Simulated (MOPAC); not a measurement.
**A MOPAC job on CH4BClF− (SMILES [BH3-]C(F)Cl)**

Wanted: the vertical excitations of CH4BClF−.

Program for the calculation: MOPAC 23.2.5.

7 further runs of the same task are left out: 2 that didn't finish, 5 set aside as unsound or not needed.

## Step 1: The molecule

CH4BClF− has 8 atoms, charge -1, and is taken as a singlet. As SMILES, `[BH3-]C(F)Cl`. The coordinates come from a GFN2-xTB relaxation.

Bond lengths: B1–C2 1.645 Å, C2–F3 1.386 Å, C2–Cl4 1.799 Å, B1–H5 1.206 Å, B1–H6 1.213 Å, B1–H7 1.212 Å, C2–H8 1.100 Å. Some angles: B1–C2–F3 114.9°, B1–C2–Cl4 113.9°, F3–C2–Cl4 104.8°, B1–C2–H8 113.8°, F3–C2–H8 104.8°, Cl4–C2–H8 103.4°, C2–B1–H5 110.5°, C2–B1–H6 105.4°, C2–B1–H7 107.1°, H5–B1–H6 111.4°.

## Step 2: The run

run.mop reads:

```
PM6 ITRY=54 EPS=2.37 C.I.=(26,1) MECI 1SCF CHARGE=-1 THREADS=1 AUX(PRECISION=6)
CH4BClF
[BH3-]C(F)Cl
B     0.000000  0    0.000000  0    0.000000  0   0   0   0
C     1.645450  1    0.000000  0    0.000000  0   1   0   0
F     1.386010  1  114.873790  1    0.000000  0   2   1   0
Cl    1.798731  1  104.774040  1  125.723210  1   2   3   1
H     1.205936  1  110.541570  1   60.006600  1   1   2   3
H     1.212875  1  111.443110  1  116.922570  1   1   5   2
H     1.212285  1  111.543760  1  124.068470  1   1   5   6
H     1.100039  1  104.834340  1  108.569020  1   2   3   4
```

Launch:

```sh
$ mopac run.mop
```

run.out:

```text
MOPAC v23.2.5
PM6 CALCULATION RESULTS

 *  PM6        - The PM6 Hamiltonian to be used
 *
 *
 *
 *                 CHARGE ON SYSTEM = -1
 *
 *
 *
 *  C.I.=(N,M) - 1 DOUBLY FILLED LEVELS USED IN A C.I. INVOLVING 26 M.O.'S
 *  EPS=2.37   - USE COSMO IMPLICIT SOLVATION MODEL
 *  1SCF       - DO 1 SCF AND THEN STOP
 *  THREADS=1  - MULTI-THREADING NOT USED
 *  ITRY=      - DO A MAXIMUM OF    54 ITERATIONS FOR SCF
 *  AUX        - OUTPUT AUXILIARY INFORMATION
 *  MECI       - M.E.C.I. WORKING TO BE PRINTED
PM6 ITRY=54 EPS=2.37 C.I.=(26,1) MECI 1SCF CHARGE=-1 THREADS=1 AUX(PRECISION=6)
 CH4BClF
 [BH3-]C(F)Cl
  ATOM    CHEMICAL      BOND LENGTH      BOND ANGLE     TWIST ANGLE
 NUMBER    SYMBOL       (ANGSTROMS)      (DEGREES)       (DEGREES)
   (I)                     NA:I           NB:NA:I       NC:NB:NA:I       NA    NB    NC
     1       B          0.00000000       0.0000000       0.0000000        0     0     0
     2       C          1.64545000  *    0.0000000       0.0000000        1     0     0
     3       F          1.38601000  *  114.8737900  *    0.0000000        2     1     0
     4      Cl          1.79873100  *  104.7740400  *  125.7232100  *     2     3     1
     5       H          1.20593600  *  110.5415700  *   60.0066000  *     1     2     3
     6       H          1.21287500  *  111.4431100  *  116.9225700  *     1     5     2
     7       H          1.21228500  *  111.5437600  *  124.0684700  *     1     5     6
     8       H          1.10003900  *  104.8343400  *  108.5690200  *     2     3     4

          CARTESIAN COORDINATES

    NO.       ATOM           X           Y           Z

     1         B          0.0000      0.0000      0.0000
     2         C          1.6455      0.0000      0.0000
     3         F          2.2284      1.2574      0.0000
     4        Cl          2.3738     -0.8433     -1.4120
     5         H         -0.4231      0.5645     -0.9780
     6         H         -0.3231      0.5745      1.0181
     7         H         -0.3559     -1.1584      0.0342
     8         H          2.0901     -0.5166      0.8635

           Empirical Formula: C H4 B F Cl  =     8 atoms

      MOLECULAR POINT GROUP   :   C1

      RHF CALCULATION, NO. OF DOUBLY OCCUPIED LEVELS = 13

          Number of doubly-occupied levels requested in C.I.: 1
          Total number of M.O.s requested in C.I.:           26
          Calculated number of empty M.O.s requested in C.I.:25
          Index of highest M.O. requested in C.I.:           38
          Number of M.O.s in system:                         25

          NUMBER OF M.O.s REQUESTED IN C.I. IS GREATER THAN THE NUMBER OF ORBITALS

 *                                                                            *
 *     Error and normal termination messages reported in this calculation     *
 *                                                                            *
 * NUMBER OF M.O.s REQUESTED IN C.I. IS GREATER THAN THE NUMBER OF ORBITALS   *
 * JOB ENDED NORMALLY                                                         *
 *                                                                            *

 TOTAL JOB TIME:             0.01 SECONDS

 == MOPAC DONE ==
```

Wall time 0.04 s (1 thread of Arm Neoverse N1, shared host).

## Step 3: Reading the log

The program refused the input.

The fault: the space asked for is larger than the program or the molecule allows.
